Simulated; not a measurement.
# Ti2O: one candidate structure, part 2 of 3

Where does Ti2O go from the start given, anti-beta-cristobalite type (Fd-3m, No. 227)?

DFT PBE, scalar-relativistic, plane waves, PAW. The steps go on from the part before.

## 3. Coarse relaxation (candidate A)

input.yaml

```yaml
crystal:
  lattice:
    - [0.0, 3.5134035966, 3.5134035966]
    - [3.5134035966, 0.0, 3.5134035966]
    - [3.5134035966, 3.5134035966, 0.0]
  atoms:
    - { symbol: Ti, position: [0.625, 0.625, 0.625] }
    - { symbol: Ti, position: [0.125, 0.625, 0.625] }
    - { symbol: Ti, position: [0.625, 0.625, 0.125] }
    - { symbol: Ti, position: [0.625, 0.125, 0.625] }
    - { symbol: O, position: [0.5, 0.5, 0.5] }
    - { symbol: O, position: [0.75, 0.75, 0.75] }
basis:
  ecutwfc: 420
kpoints:
  mp_grid: { grid: [4, 4, 4] }
hamiltonian:
  xc: pbe
scf:
  occupations: { method: gaussian, width: 0.1 }
  lower_state_search: "off"
output:
  forces: true
  stress: true
  eigenvalues: true
relax:
  adjacent_minimum: "off"
  f_tol: 0.04
  max_steps: 70
  cell: { stress_tol: 0.4 }
```

Run with:

```bash
dft run input.yaml --threads 1 --pin off --max-ram 2560MiB --backend cpu --events-out ev --progress --plain --runs-dir out
```

Output:

```text
Warning: RAYON_NUM_THREADS=1 ignored (pool sized by the plan → 1); use --threads N
Engine: dft, aarch64-unknown-linux-gnu
Pseudopotentials: kind: paw
Pseudopotential: Ti, paw, valence charge 12, recommended cutoff 420 eV (normal), Ti.paw
Pseudopotential: O, paw, valence charge 6, recommended cutoff 420 eV (normal), O.paw
Functional definition: PBE
  parameter kappa = 0.804
  parameter beta = 0.06672455060314922
  exchange = pbe_x(kappa = kappa, mu = beta*pi^2/3)
  correlation = pbe_c(beta = beta)
Crystal: 6 atoms, lattice volume = 86.739 Å³
Basis set: ecut = 420 eV, 1687 PW (Γ), exchange–correlation on 72×72×72 points (8 copies of the dense FFT grid, shifted against one another)
Bands: 36, of which v1, the nominal top of the filled ones, is band 30 counted from 1 (29 counted from 0)
Symmetry: 48 space group operations
Space group: Fd-3m (ITA 227), of the structure as read, at distance tolerance 4.4e-5 Å
k-points: 8 of 64
Non-local potential: Ti, projectors of the file, l = 0: 3, l = 1: 2, l = 2: 3, l = 3: 1
Non-local potential: O, projectors of the file, l = 0: 2, l = 1: 2, l = 2: 1
PAW form: soft (Blöchl's): semilocal exchange-correlation on the pseudo side does not see the compensation charge
PAW one-centre angular grid: Ti, 590 points (default); XC on 64 Gauss nodes
PAW one-centre angular grid: O, 110 points (default); XC on 64 Gauss nodes
Initial density: superposition of atomic densities (neutral atoms: chi_scale 0, normalization atom), corrected by the library's trained network
Initial wavefunctions: pseudopotential atomic-orbital guess
Functional: x = pbe(κ = 0.804, μ = 0.2195149727645171), c = pbe(β = 0.06672455060314922)
SCF iter   1: F=—  HF=-11103.299239 eV  |F-HF|=—  |Δ(HF+E_count)|=         —  Δρ=4.13e-2  dr2=9.17e-1  ethr=1.77e-3  ⟨swp⟩=6.5  Hψ=1273  notcnv=0
preconditioner: auto → LDOS  [insulator: Δε(μ)=0.102 eV  Ē_g=7.926 eV  σ=0.100 eV  W_gap=0.51  n_scr=26 (ndim 8)  ℏωp=20.4 eV  f_vac=0.072  D(μ)=5.97/eV (n_scr^D=58)  ε∞_Penn≈7.6  β→1.0]
SCF iter   2: F=—  HF=-11103.293111 eV  |F-HF|=—  |Δ(HF+E_count)|=   6.13e-3  Δρ=1.24e-2  dr2=6.03e-2  ethr=1.53e-3  ⟨swp⟩=2.4  Hψ=633  notcnv=0  defer=6
SCF iter   3: F=—  HF=-11103.300027 eV  |F-HF|=—  |Δ(HF+E_count)|=   6.92e-3  Δρ=2.77e-3  dr2=4.38e-3  ethr=1.00e-4  ⟨swp⟩=2.0  Hψ=564  notcnv=0  defer=6
SCF iter   4: F=—  HF=-11103.300845 eV  |F-HF|=—  |Δ(HF+E_count)|=   8.19e-4  Δρ=6.03e-4  dr2=2.37e-4  ethr=7.31e-6  ⟨swp⟩=3.0  Hψ=544  notcnv=0  defer=6
SCF iter   5: F=—  HF=-11103.300891 eV  |F-HF|=—  |Δ(HF+E_count)|=   4.60e-5  Δρ=2.06e-4  dr2=3.52e-5  ethr=3.96e-7  ⟨swp⟩=3.0  Hψ=583  notcnv=0  defer=6
SCF iter   6: F=—  HF=-11103.301030 eV  |F-HF|=—  |Δ(HF+E_count)|=   1.38e-4  Δρ=3.32e-5  dr2=1.31e-6  ethr=5.87e-8  ⟨swp⟩=2.6  Hψ=545  notcnv=0  defer=6
SCF iter   7: F=-11103.301030 eV  HF=-11103.301030 eV  |F-HF|=2.31e-10  |Δ(HF+E_count)|=   1.42e-9  Δρ=4.28e-6  dr2=1.23e-8  ethr=1.67e-10  ⟨swp⟩=9.2  Hψ=1304  notcnv=0
SCF 1 converged in 7 iterations: F = -11103.301030 eV  dr2 = 1.23e-8
relax step   1: F+E_penalty+E_count = -11103.30102966 eV  Δ(F+E_penalty+E_count) = +0.000e0 eV  max|allowed force component| = 7.093e-17 eV/Å  Δτ_max = 0.0000 Å  P = +174.168 GPa  Ω = 86.739 Å³  (7 SCF iters, dr2 threshold 1.00e-7 eV, accepted)
Crystal: 6 atoms, lattice volume = 100.053 Å³
Basis set: ecut = 420 eV, 1917 PW (Γ), exchange–correlation on 72×72×72 points (8 copies of the dense FFT grid, shifted against one another)
Initial density: handed on by an earlier stage of this run
Initial wavefunctions: those handed on with the density
iter 1 solved again at ethr=3.03e-3 eV; its pass at ethr=3.10e-3 eV (dr2=1.82e0 eV) is discarded
SCF iter   1: F=—  HF=-11115.135996 eV  |F-HF|=—  |Δ(HF+E_count)|=         —  Δρ=4.00e-2  dr2=1.82e0  ethr=3.03e-3  ⟨swp⟩=1.2  Hψ=1624  notcnv=0
preconditioner: auto → LDOS  [metal: Δε(μ)=0.084 eV  Ē_g=6.267 eV  σ=0.100 eV  W_gap=0.42  n_scr=26 (ndim 8)  ℏωp=18.5 eV  f_vac=0.036  D(μ)=7.40/eV (n_scr^D=64)  β→1.0]
SCF iter   2: F=—  HF=-11114.682731 eV  |F-HF|=—  |Δ(HF+E_count)|=   4.53e-1  Δρ=1.67e-2  dr2=1.66e-1  ethr=3.03e-3  ⟨swp⟩=2.9  Hψ=465  notcnv=0
SCF iter   3: F=—  HF=-11114.670637 eV  |F-HF|=—  |Δ(HF+E_count)|=   1.21e-2  Δρ=2.43e-3  dr2=8.31e-3  ethr=2.77e-4  ⟨swp⟩=2.1  Hψ=524  notcnv=0  defer=4
SCF iter   4: F=—  HF=-11114.670145 eV  |F-HF|=—  |Δ(HF+E_count)|=   4.92e-4  Δρ=1.02e-3  dr2=6.27e-4  ethr=1.39e-5  ⟨swp⟩=2.9  Hψ=573  notcnv=0  defer=4
SCF iter   5: F=—  HF=-11114.670233 eV  |F-HF|=—  |Δ(HF+E_count)|=   8.81e-5  Δρ=1.78e-4  dr2=3.14e-5  ethr=1.04e-6  ⟨swp⟩=2.0  Hψ=477  notcnv=0  defer=4
SCF iter   6: F=—  HF=-11114.670550 eV  |F-HF|=—  |Δ(HF+E_count)|=   3.16e-4  Δρ=2.91e-5  dr2=4.00e-7  ethr=1.00e-9  ⟨swp⟩=7.0  Hψ=1472  notcnv=0
SCF iter   7: F=-11114.670551 eV  HF=-11114.670551 eV  |F-HF|=2.34e-8  |Δ(HF+E_count)|=   1.12e-6  Δρ=5.71e-6  dr2=1.91e-8  ethr=6.66e-10  ⟨swp⟩=2.2  Hψ=1153  notcnv=0
SCF 2 converged in 7 iterations: F = -11114.670551 eV  dr2 = 1.91e-8
relax step   2: F+E_penalty+E_count = -11114.67055087 eV  Δ(F+E_penalty+E_count) = -1.137e1 eV  max|allowed force component| = 9.406e-17 eV/Å  Δτ_max = 0.0000 Å  P = +105.761 GPa  Ω = 100.053 Å³  energy of the carried Pulay correction = -3.024e-2 eV  (7 SCF iters, dr2 threshold 6.00e-7 eV, accepted)
Crystal: 6 atoms, lattice volume = 114.934 Å³
Basis set: ecut = 420 eV, 2229 PW (Γ), exchange–correlation on 72×72×72 points (8 copies of the dense FFT grid, shifted against one another)
iter 1 solved again at ethr=2.19e-3 eV; its pass at ethr=3.10e-3 eV (dr2=1.31e0 eV) is discarded
SCF iter   1: F=—  HF=-11122.438171 eV  |F-HF|=—  |Δ(HF+E_count)|=         —  Δρ=3.20e-2  dr2=1.31e0  ethr=2.19e-3  ⟨swp⟩=1.2  Hψ=1647  notcnv=0
preconditioner: auto → LDOS  [metal: Δε(μ)=0.060 eV  Ē_g=5.354 eV  σ=0.100 eV  W_gap=0.32  n_scr=26 (ndim 8)  ℏωp=17.0 eV  f_vac=0.059  D(μ)=7.51/eV (n_scr^D=64)  β→1.0]
SCF iter   2: F=—  HF=-11122.122865 eV  |F-HF|=—  |Δ(HF+E_count)|=   3.15e-1  Δρ=1.59e-2  dr2=1.81e-1  ethr=2.18e-3  ⟨swp⟩=3.1  Hψ=467  notcnv=0
SCF iter   3: F=—  HF=-11122.101634 eV  |F-HF|=—  |Δ(HF+E_count)|=   2.12e-2  Δρ=1.86e-3  dr2=7.28e-3  ethr=3.01e-4  ⟨swp⟩=2.0  Hψ=511  notcnv=0  defer=1
SCF iter   4: F=—  HF=-11122.101289 eV  |F-HF|=—  |Δ(HF+E_count)|=   3.45e-4  Δρ=7.03e-4  dr2=3.53e-4  ethr=1.21e-5  ⟨swp⟩=2.4  Hψ=425  notcnv=0  defer=1
SCF iter   5: F=—  HF=-11122.101904 eV  |F-HF|=—  |Δ(HF+E_count)|=   6.15e-4  Δρ=1.63e-4  dr2=2.90e-5  ethr=5.88e-7  ⟨swp⟩=2.1  Hψ=524  notcnv=0  defer=1
SCF iter   6: F=-11122.101917 eV  HF=-11122.101916 eV  |F-HF|=1.01e-6  |Δ(HF+E_count)|=   1.18e-5  Δρ=3.11e-5  dr2=5.78e-7  ethr=1.00e-9  ⟨swp⟩=7.1  Hψ=1659  notcnv=0
SCF 3 converged in 6 iterations: F = -11122.101917 eV  dr2 = 5.78e-7
relax step   3: F+E_penalty+E_count = -11122.10191670 eV  Δ(F+E_penalty+E_count) = -7.431e0 eV  max|allowed force component| = 1.796e-16 eV/Å  Δτ_max = 0.0000 Å  P = +58.597 GPa  Ω = 114.934 Å³  energy of the carried Pulay correction = -5.936e-2 eV  (6 SCF iters, dr2 threshold 6.00e-7 eV, accepted)
[... from here on, the SCF cycles and remarks between the steps are left out ...]
relax step   4: F+E_penalty+E_count = -11126.18998024 eV  Δ(F+E_penalty+E_count) = -4.088e0 eV  max|allowed force component| = 6.245e-17 eV/Å  Δτ_max = 0.0000 Å  P = +26.049 GPa  Ω = 130.927 Å³  energy of the carried Pulay correction = -8.632e-2 eV  (7 SCF iters, dr2 threshold 6.00e-7 eV, accepted)
relax step   5: F+E_penalty+E_count = -11127.57386411 eV  Δ(F+E_penalty+E_count) = -1.384e0 eV  max|allowed force component| = 7.093e-17 eV/Å  Δτ_max = 0.0000 Å  P = +2.704 GPa  Ω = 147.277 Å³  energy of the carried Pulay correction = -1.102e-1 eV  (6 SCF iters, dr2 threshold 6.00e-7 eV, accepted)
relax step   6: F+E_penalty+E_count = -11127.58918135 eV  Δ(F+E_penalty+E_count) = -1.532e-2 eV  max|allowed force component| = 7.401e-17 eV/Å  Δτ_max = 0.0000 Å  P = -0.205 GPa  Ω = 149.672 Å³  energy of the carried Pulay correction = -1.134e-1 eV  (5 SCF iters, dr2 threshold 6.00e-7 eV, accepted)
relax step   7: F+E_penalty+E_count = -11129.38629941 eV  Δ(F+E_penalty+E_count) = -1.797e0 eV  max|allowed force component| = 7.170e-17 eV/Å  Δτ_max = 0.0000 Å  P = +13.212 GPa  Ω = 149.672 Å³  stress off target by 1.32e1 GPa  SCF on the basis re-selected at this cell (its energy is not comparable with the rows above)  (9 SCF iters)
relax step   8: F+E_penalty+E_count = -11130.03728636 eV  Δ(F+E_penalty+E_count) = -6.510e-1 eV  max|allowed force component| = 8.828e-17 eV/Å  Δτ_max = 0.0000 Å  P = +6.063 GPa  Ω = 160.990 Å³  energy of the carried Pulay correction = -1.538e-2 eV  (6 SCF iters, dr2 threshold 6.00e-7 eV, accepted)
relax step   9: F+E_penalty+E_count = -11130.24675649 eV  Δ(F+E_penalty+E_count) = -2.095e-1 eV  max|allowed force component| = 5.050e-17 eV/Å  Δτ_max = 0.0000 Å  P = +0.909 GPa  Ω = 172.009 Å³  energy of the carried Pulay correction = -3.858e-2 eV  (6 SCF iters, dr2 threshold 6.00e-7 eV, accepted)
relax step  10: F+E_penalty+E_count = -11130.24882517 eV  Δ(F+E_penalty+E_count) = -2.069e-3 eV  max|allowed force component| = 5.204e-17 eV/Å  Δτ_max = 0.0000 Å  P = +0.071 GPa  Ω = 174.111 Å³  energy of the carried Pulay correction = -4.289e-2 eV  (5 SCF iters, dr2 threshold 6.00e-7 eV, accepted)
relax step  11: F+E_penalty+E_count = -11130.30417279 eV  Δ(F+E_penalty+E_count) = -5.535e-2 eV  max|allowed force component| = 5.821e-17 eV/Å  Δτ_max = 0.0000 Å  P = +0.402 GPa  Ω = 174.111 Å³  stress off target by 4.02e-1 GPa  SCF on the basis re-selected at this cell (its energy is not comparable with the rows above)  (7 SCF iters)
relax step  12: F+E_penalty+E_count = -11130.30465317 eV  Δ(F+E_penalty+E_count) = -4.804e-4 eV  max|allowed force component| = 1.966e-17 eV/Å  Δτ_max = 0.0000 Å  P = +0.027 GPa  Ω = 175.189 Å³  energy of the carried Pulay correction = -9.565e-4 eV  (4 SCF iters, dr2 threshold 4.04e-7 eV, accepted)
iter 1 solved again at ethr=7.55e-7 eV; its pass at ethr=3.10e-3 eV (dr2=4.53e-4 eV) is discarded
SCF iter   1: F=—  HF=-11130.305699 eV  |F-HF|=—  |Δ(HF+E_count)|=         —  Δρ=2.90e-5  dr2=4.38e-7  ethr=7.55e-7  ⟨swp⟩=4.5  Hψ=1936  notcnv=0
eigensolver tolerance schedule: the retry pair's looser diagonalisation over-reported the residual by 1033.62 of it (diagonalisation noise at 0.34 of the residual, at the tolerance the schedule requests for it); recorded, not acted on — ethr = c·dr2/N_el stays at c = 1.0e-1
preconditioner: auto → LDOS  [metal: Δε(μ)=0.037 eV  Ē_g=4.322 eV  σ=0.100 eV  W_gap=0.20  n_scr=26 (ndim 8)  ℏωp=13.7 eV  f_vac=0.152  D(μ)=10.77/eV (n_scr^D=112)  β→1.0]
SCF iter   2: F=—  HF=-11130.305622 eV  |F-HF|=—  |Δ(HF+E_count)|=   7.68e-5  Δρ=2.07e-5  dr2=4.94e-7  ethr=7.30e-10  ⟨swp⟩=3.4  Hψ=629  notcnv=0
SCF iter   3: F=—  HF=-11130.305622 eV  |F-HF|=—  |Δ(HF+E_count)|=   1.38e-7  Δρ=3.60e-6  dr2=2.35e-8  ethr=7.30e-10  ⟨swp⟩=2.0  Hψ=395  notcnv=0
SCF iter   4: F=-11130.305622 eV  HF=-11130.305622 eV  |F-HF|=1.72e-9  |Δ(HF+E_count)|=   9.87e-9  Δρ=1.66e-6  dr2=3.30e-9  ethr=6.40e-12  ⟨swp⟩=4.2  Hψ=1125  notcnv=0
SCF 13 converged in 4 iterations: F = -11130.305622 eV  dr2 = 3.30e-9
relax step  13: F+E_penalty+E_count = -11130.30562208 eV  Δ(F+E_penalty+E_count) = -9.689e-4 eV  max|allowed force component| = 2.506e-17 eV/Å  Δτ_max = 0.0000 Å  P = +0.027 GPa  Ω = 175.189 Å³  stress off target by 2.72e-2 GPa  SCF on the basis re-selected at this cell (its energy is not comparable with the rows above)  (4 SCF iters)
basis re-selected at this cell: Δ(F+E_penalty+E_count) = -9.689e-4 eV, ΔP = +0.000 GPa vs the last step (what re-selecting the basis moved, of the pressure what is left beyond the Pulay correction that the steps carried, after the strain that the cell walked since its last selection, with what the two solves' SCF thresholds leave and, on support functions, any second-order correction that the steps lacked; it is no measure of the basis error at this ecutwfc). This SCF's stress stands 2.72e-2 GPa from its target on what of the cell is left free (relax.cell.stress_tol is 4.00e-1 GPa) and its largest allowed force component is 2.51e-17 eV/Å (relax.f_tol is 4.00e-2 eV/Å): within both
SCF converged after 4 iterations
Free energy (F): -11130.305622 eV
Harris-Foulkes:  -11130.305622 eV  (|F-HF|=1.72e-9)
Internal energy: -11130.251785 eV  (E = F + TS)
E sigma→0 (E₀):  -11130.278704 eV
Entropy (-TS):   -0.053837 eV (-8.973 meV/atom)
Fermi energy:    4.227724 eV
--- Per-component energies (eV) ---
  E_band       = -1189.580312
  E_kinetic    = 1434.888664
  E_local      = -8254.710019  (includes V_loc(G=0)·N_el)
  E_nonlocal   = 135.935639
  E_hartree    = 3458.555456
  E_xc         = -528.168612
  E_vxc        = -663.679975  (∫ρ·V_xc dr)
  E_paw        = -4510.021562  (= ΣΔE_a)
  E_vpaw       = -759.131254  (= ΣTr[D̂ρ^β])
  E_aug_tail   = 0.005499  (compensation charges beyond the density's cutoff)
  E_ewald      = -2866.736851
  E_smearing   = -0.053837  (= −TS)
  E_closure    = -0.000000  (closes the sum)
  Σ components = -11130.305622   (vs F -11130.305622, Δ=0.00e0)
--- Forces (eV/Å), atoms counted from 1 ---
  atom   1  Ti    -0.00000000    -0.00000000    -0.00000000
  atom   2  Ti     0.00000000    -0.00000000    -0.00000000
  atom   3  Ti    -0.00000000     0.00000000     0.00000000
  atom   4  Ti    -0.00000000     0.00000000     0.00000000
  atom   5  O      0.00000000     0.00000000     0.00000000
  atom   6  O     -0.00000000    -0.00000000    -0.00000000
  max |Σ_I F_I| component: 9.25e-18 eV/Å
--- Stress (GPa, compression-positive) ---
        0.027214      -0.000000      -0.000000
       -0.000000       0.027214       0.000000
       -0.000000       0.000000       0.027214
  P = ⅓ Tr σ = 0.0272 GPa (0.272 kbar)
--- Band table (eV; the first three rows and the last of 8) ---
  k-point 0: bands = ["-53.2371", "-53.1933", "-53.1933", "-53.1933", "-30.1079", "-29.6011", "-29.6011", "-29.6011", "-29.5244", "-29.5244", "-29.4331", "-29.4331", "-29.4331", "-29.4160", "-29.4160", "-29.4160", "-17.3141", "-15.6937", "-3.7997", "-3.7997", "-3.7997", "-1.6593", "-1.6593", "-1.6593", "1.7236", "3.6246", "3.6246", "3.8824", "3.8824", "3.8824", "4.3104", "4.3104", "4.3104", "5.5051", "5.5051", "5.5051"]
  k-point 1: bands = ["-53.2325", "-53.1979", "-53.1933", "-53.1933", "-30.0485", "-29.6163", "-29.5889", "-29.5889", "-29.5179", "-29.5179", "-29.4693", "-29.4486", "-29.4486", "-29.4331", "-29.4196", "-29.4196", "-17.1512", "-15.8728", "-3.7178", "-3.7178", "-3.5154", "-2.0166", "-1.7961", "-1.7961", "2.0754", "3.7541", "3.7541", "3.7705", "4.0557", "4.0557", "4.3176", "4.3566", "4.3566", "5.3090", "5.3090", "5.4921"]
  k-point 2: bands = ["-53.2262", "-53.2043", "-53.1933", "-53.1933", "-29.9676", "-29.6588", "-29.5763", "-29.5763", "-29.5167", "-29.4892", "-29.4892", "-29.4890", "-29.4890", "-29.4331", "-29.4208", "-29.4208", "-16.9236", "-16.1163", "-3.6249", "-3.6249", "-2.8933", "-2.7033", "-1.9421", "-1.9421", "2.7756", "3.2674", "3.8513", "3.8513", "4.1522", "4.3910", "4.3910", "4.5652", "4.5652", "4.7640", "4.7640", "5.4793"]
  k-point 7: bands = ["-53.2153", "-53.2153", "-53.1933", "-53.1933", "-29.8198", "-29.8198", "-29.5449", "-29.5449", "-29.5084", "-29.5084", "-29.4959", "-29.4959", "-29.4539", "-29.4539", "-29.4438", "-29.4438", "-16.5252", "-16.5252", "-3.4470", "-3.4470", "-2.7683", "-2.7683", "-2.2062", "-2.2062", "3.5131", "3.5131", "3.8188", "3.8188", "4.0754", "4.0754", "4.3831", "4.3831", "4.8079", "4.8079", "4.9404", "4.9404"]
--- Relaxed structure (10 steps of the walk, 10 accepted, 3 SCFs on fresh bases) ---
  F+E_penalty+E_count = -11130.30562208 eV   max|allowed force component| = 2.506e-17 eV/Å   (the final SCF, on the basis selected at the relaxed cell)
  cell:  # Å, volume = 175.1892 Å³
    - [1.5763807129984816e-33, 4.441118979901985, 4.441118979901986]
    - [4.441118979901986, 3.11454616478602e-33, 4.441118979901986]
    - [4.441118979901986, 4.441118979901985, -1.14645870740151e-34]
  atoms:
    - { symbol: Ti, position: [0.6249999999999999, 0.6249999999999999, 0.6249999999999999] }
    - { symbol: Ti, position: [0.125, 0.6249999999999999, 0.6249999999999998] }
    - { symbol: Ti, position: [0.6249999999999999, 0.6249999999999999, 0.125] }
    - { symbol: Ti, position: [0.6249999999999999, 0.125, 0.6249999999999998] }
    - { symbol: O, position: [0.5, 0.4999999999999999, 0.5] }
    - { symbol: O, position: [0.7499999999999999, 0.7499999999999999, 0.7499999999999999] }
```

It took 38 s on 1 thread of Arm Neoverse V2, shared host; peak memory 0.42 GiB.

Step by step:

```
step  E - E(step 1) (eV/cell)  largest force component (eV/Å)  pressure (GPa)  volume (Å³)
   1                   0.0000                          0.0000          174.17        86.74
   2                 -11.3695                          0.0000          105.76       100.05
   3                 -18.8009                          0.0000           58.60       114.93
   4                 -22.8889                          0.0000           26.05       130.93
   5                 -24.2728                          0.0000            2.70       147.28
   6                 -24.2882                          0.0000           -0.21       149.67
   7                 -26.0853                          0.0000           13.21       149.67
   8                 -26.7363                          0.0000            6.06       160.99
   9                 -26.9457                          0.0000            0.91       172.01
  10                 -26.9478                          0.0000            0.07       174.11
  11                 -27.0031                          0.0000            0.40       174.11
  12                 -27.0036                          0.0000            0.03       175.19
  13                 -27.0046                          0.0000            0.03       175.19
```

Step 1 is the start. Steps 7, 11, 13 each repeat the geometry before them on a plane-wave basis chosen anew, so the energy can jump there without any move.

Lengths and angles in the start's conventional setting:

|  | before | after | change |
| --- | --- | --- | --- |
| a (Å) | 7.027 | 8.882 | +26.4 % |
| b (Å) | 7.027 | 8.882 | +26.4 % |
| c (Å) | 7.027 | 8.882 | +26.4 % |
| volume (Å³/atom) | 14.46 | 29.20 | +102.0 % |
| shortest distance (Å) | 1.521 | 1.923 | +26.4 % |
| space group (0.01 Å) | Fd-3m | Fd-3m | same |

Forces and stress were held to the start's 48 operations: a distortion of lower symmetry was not tested.

(Part 2 of 3 ends here.)
